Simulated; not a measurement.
# BCl: one candidate of a structure search, part 3 of 3

The task: take a trial cell of BCl to zero force and stress.

DFT PBE, scalar-relativistic, plane waves, PAW.

## (4) Relaxing again on a mesh for the new cell

File input.yaml:

```yaml
crystal:
  lattice:
    - [0.0, 2.5800281401, 2.5800281401]
    - [2.5800281401, 0.0, 2.5800281401]
    - [2.5800281401, 2.5800281401, 0.0]
  atoms:
    - { symbol: B, position: [0.0, 0.0, 0.0] }
    - { symbol: Cl, position: [0.5, 0.5, 0.5] }
basis:
  ecutwfc: 420
kpoints:
  mp_grid: { grid: [18, 18, 18] }
hamiltonian:
  xc: pbe
scf:
  occupations: { method: gaussian, width: 0.1 }
output:
  forces: true
  stress: true
  eigenvalues: true
  write_density: true
  write_potential: true
  elf: true
  volumetric_format: npy
relax:
  adjacent_minimum: "off"
  f_tol: 0.01
  max_steps: 80
  cell: { stress_tol: 0.05 }
```

Command:

```bash
$ dft run input.yaml --threads 1 --pin off --max-ram 2560MiB --backend cpu --events-out ev --progress --plain --runs-dir out
```

The program printed, cut to the lines that bear on the results:

```text
Warning: RAYON_NUM_THREADS=1 ignored (pool sized by the plan → 1); use --threads N
[...]
Pseudopotentials: kind: paw
Pseudopotential: B, paw, valence charge 3, recommended cutoff 420 eV (normal), B.paw
Pseudopotential: Cl, paw, valence charge 7, recommended cutoff 420 eV (normal), Cl.paw
Functional definition: PBE
[...]
Crystal: 2 atoms, lattice volume = 34.348 Å³
[...]
--- Relaxed structure (1 steps of the walk, 1 accepted, 1 SCFs on fresh bases) ---
  F+E_penalty+E_count = -1232.35435454 eV   max|allowed force component| = 2.242e-29 eV/Å   (the final SCF, on the basis selected at the relaxed cell)
  cell:  # Å, volume = 34.3481 Å³
    - [0.0, 2.5800281401, 2.5800281401]
    - [2.5800281401, 0.0, 2.5800281401]
    - [2.5800281401, 2.5800281401, 0.0]
  atoms:
    - { symbol: B, position: [0.0, 0.0, 0.0] }
    - { symbol: Cl, position: [0.49999999999999994, 0.49999999999999994, 0.49999999999999994] }
```

Run time: 9.6 s. Hardware: 1 thread of Intel Xeon at 2.70GHz, shared host; peak memory 0.39 GiB.

Relaxation path:

```
step  energy from step 1 (eV/cell)  largest force component (eV/Å)  pressure (GPa)  volume (Å³)
   1                        0.0000                          0.0000           -0.01        34.35
   2                        0.0000                          0.0000           -0.01        34.35
```

Step 1 is the start. Step 2 repeats the geometry before it on a plane-wave basis chosen anew for that cell, so its energy need not be comparable with the rows above.

Lengths and angles in the start's conventional setting:

|  | before | after | change |
| --- | --- | --- | --- |
| a (Å) | 5.160 | 5.160 | 0.0 % |
| b (Å) | 5.160 | 5.160 | 0.0 % |
| c (Å) | 5.160 | 5.160 | 0.0 % |
| volume (Å³/atom) | 17.17 | 17.17 | 0.0 % |
| shortest distance (Å) | 2.580 | 2.580 | 0.0 % |
| space group (0.01 Å) | Fm-3m | Fm-3m | same |

The run keeps the 48 symmetry operations of the start, so it could not have lowered the symmetry.

The maps below are laid out on this run's own conventional cell (a, b, c = 5.160, 5.160, 5.160 Å).

Density in a lattice plane of the grid's cell (edges 5.16 and 5.16 Å, at 0.000 of the third edge), which holds B and Cl.

Ten even steps from '0' (0.02 e/Å³) to '9' (1.69 e/Å³):
```
222211124897479842111222
222110013589998531001122
221100001246664210000112
111000000122322100000011
111000000011111000000011
322100000011111000000122
664210000112221100001246
998531001122222110013589
479842111222222211124897
039952111222122211125993
479842111222222211124897
998531001122222110013589
664210000112221100001246
322100000011111000000122
111000000011111000000011
111000000122322100000011
221100001246664210000112
222110013589998531001122
222211124897479842111222
122211125993039952111222
```
Columns run along the first of these edges and rows up along the second, over one cell in 24 and 20 even steps from the bottom left corner. Atoms in the plane (fractional): B at (0.00, 0.00), B at (0.50, 0.50), Cl at (0.00, 0.50), Cl at (0.50, 0.00).

ELF in the same plane.

Values, 12 rows by 12 columns:
```
0.67 0.85 0.65 0.34 0.79 0.84 0.73 0.84 0.79 0.34 0.65 0.85
0.77 0.65 0.28 0.13 0.53 0.79 0.84 0.79 0.53 0.13 0.28 0.65
0.44 0.34 0.13 0.04 0.13 0.34 0.44 0.34 0.13 0.04 0.13 0.34
0.84 0.79 0.53 0.13 0.28 0.65 0.77 0.65 0.28 0.13 0.53 0.79
0.73 0.84 0.79 0.34 0.65 0.85 0.67 0.85 0.65 0.34 0.79 0.84
0.22 0.73 0.84 0.44 0.77 0.67 0.01 0.67 0.77 0.44 0.84 0.73
0.73 0.84 0.79 0.34 0.65 0.85 0.67 0.85 0.65 0.34 0.79 0.84
0.84 0.79 0.53 0.13 0.28 0.65 0.77 0.65 0.28 0.13 0.53 0.79
0.44 0.34 0.13 0.04 0.13 0.34 0.44 0.34 0.13 0.04 0.13 0.34
0.77 0.65 0.28 0.13 0.53 0.79 0.84 0.79 0.53 0.13 0.28 0.65
0.67 0.85 0.65 0.34 0.79 0.84 0.73 0.84 0.79 0.34 0.65 0.85
0.01 0.67 0.77 0.44 0.84 0.73 0.22 0.73 0.84 0.44 0.77 0.67
```
Columns run along the first of these edges and rows up along the second, over one cell in 12 and 12 even steps from the bottom left corner. Atoms in the plane (fractional): B at (0.00, 0.00), B at (0.50, 0.50), Cl at (0.00, 0.50), Cl at (0.50, 0.00).

Both are smooth fields of the valence electrons: close to the nuclei they are not physical.

Maxima of ELF outside the ion cores: 0.89 in the shell around B, 0.7 Å from B; 0.87 in the shell around Cl, 0.8 Å from Cl.

## (5) Changing settings: ecutwfc 33.1 Ry, pseudopotentials.kind paw, pseudopotentials.source jth

File input.yaml:

```yaml
crystal:
  lattice:
    - [0.0, 2.5800281401, 2.5800281401]
    - [2.5800281401, 0.0, 2.5800281401]
    - [2.5800281401, 2.5800281401, 0.0]
  atoms:
    - { symbol: B, position: [0.0, 0.0, 0.0] }
    - { symbol: Cl, position: [0.5, 0.5, 0.5] }
basis:
  ecutwfc: "33.1 Ry"
kpoints:
  mp_grid: { grid: [18, 18, 18] }
hamiltonian:
  xc: pbe
  pseudopotentials: { kind: paw, source: jth }
scf:
  occupations: { method: gaussian, width: 0.1 }
output:
  forces: true
  eigenvalues: true
  stress: true
```

Command:

```bash
$ dft run input.yaml --threads 1 --pin off --max-ram 2560MiB --backend cpu --events-out ev --progress --plain --runs-dir out
```

The program printed, cut to the lines that bear on the results:

```text
Warning: basis.ecutwfc = 450.3484423711014 eV is below the records' recommended 930 eV, and the density's cutoff is lower with it unless basis.ecutrho_ratio is high enough to keep the records' density cutoff: compare with a run at a higher cutoff
Warning: <dir> the checks of this B dataset prove no rule for summing its radial tables, as where they were carried onto another mesh than they were made on, and Gregory's rule is taken, under which a leading mesh point left out moves its sums only by what lay on the interval it spanned. [...]
Warning: <dir> the checks of this Cl dataset prove no rule for summing its radial tables, as where they were carried onto another mesh than they were made on, and Gregory's rule is taken, under which a leading mesh point left out moves its sums only by what lay on the interval it spanned. [...]
Warning: RAYON_NUM_THREADS=1 ignored (pool sized by the plan → 1); use --threads N
[...]
SCF iter   6: F=-1232.191689 eV  HF=-1232.191689 eV  |F-HF|=2.03e-8  |Δ(HF+E_count)|=   4.70e-7  Δρ=1.10e-5  dr2=3.45e-8  ethr=1.00e-9  ⟨swp⟩=7.8  Hψ=13600  notcnv=0
[...]
SCF converged after 6 iterations
Free energy (F): -1232.191689 eV
[...]
E sigma→0 (E₀):  -1232.191644 eV
Entropy (-TS):   -0.000091 eV (-0.045 meV/atom)
Fermi energy:    5.722765 eV
[...]
--- Forces (eV/Å), atoms counted from 1 ---
  atom   1  B     -0.00000000     0.00000000    -0.00000000
  atom   2  Cl    -0.00000000     0.00000000    -0.00000000
[...]
--- Stress (GPa, compression-positive) ---
        0.087652       0.000000       0.000000
        0.000000       0.087652      -0.000000
       -0.000000      -0.000000       0.087652
  P = ⅓ Tr σ = 0.0877 GPa (0.877 kbar)
--- Band table (eV; the first three rows and the last of 195) ---
  k-point 0: bands = ["-11.6543", "1.2311", "1.7560", "1.7560", "1.7560", "8.8141", "8.8141", "8.8141", "13.7166"]
[...]
```

Run time: 4.5 s. Hardware: 1 thread of Intel Xeon at 2.70GHz, shared host; peak memory 0.35 GiB.

```tsv
run	ending	energy change	pressure (GPa)	gap (eV)	force (eV/Å)	cycles	time
step 4	converged	-	0.0	0.03	0.00	-	9.6 s
variant	converged	not comparable	0.1	0.03	0.00	6	4.5 s
```

Total energies don't compare across a change of potentials; pressure, gap, moments and forces, where computed, barely move. The cutoff is under what these potentials recommend, as the log warns, so basis error is mixed in.

## (6) Results

What follows sums up all 3 parts. Changes of volume or cell count from the first structure of part 1.

| quantity | value |
| --- | --- |
| symmetry at the end (tolerance 0.05 Å) | space group Fm-3m (No. 225) |
| conventional cell | a = 5.160 Å, b = 5.160 Å, c = 5.160 Å, α = 90.00°, β = 90.00°, γ = 90.00° |
| volume | 17.17 Å³/atom |
| energy over the elements (uncorrected; H, N, O, F and Cl as molecules) | +1.50 eV/atom |
| gap on the mesh | 0.03 eV |

What this shows: The space group Fm-3m (No. 225) is kept, and the volume per atom grows by 11.6 % from the first guess. With a positive formation energy it can't be a ground state. No finished test with a distortion of lower symmetry is shown, so the end may be a saddle point. The final runs have no spin polarisation, so no magnetic state was tried and one may lie lower.
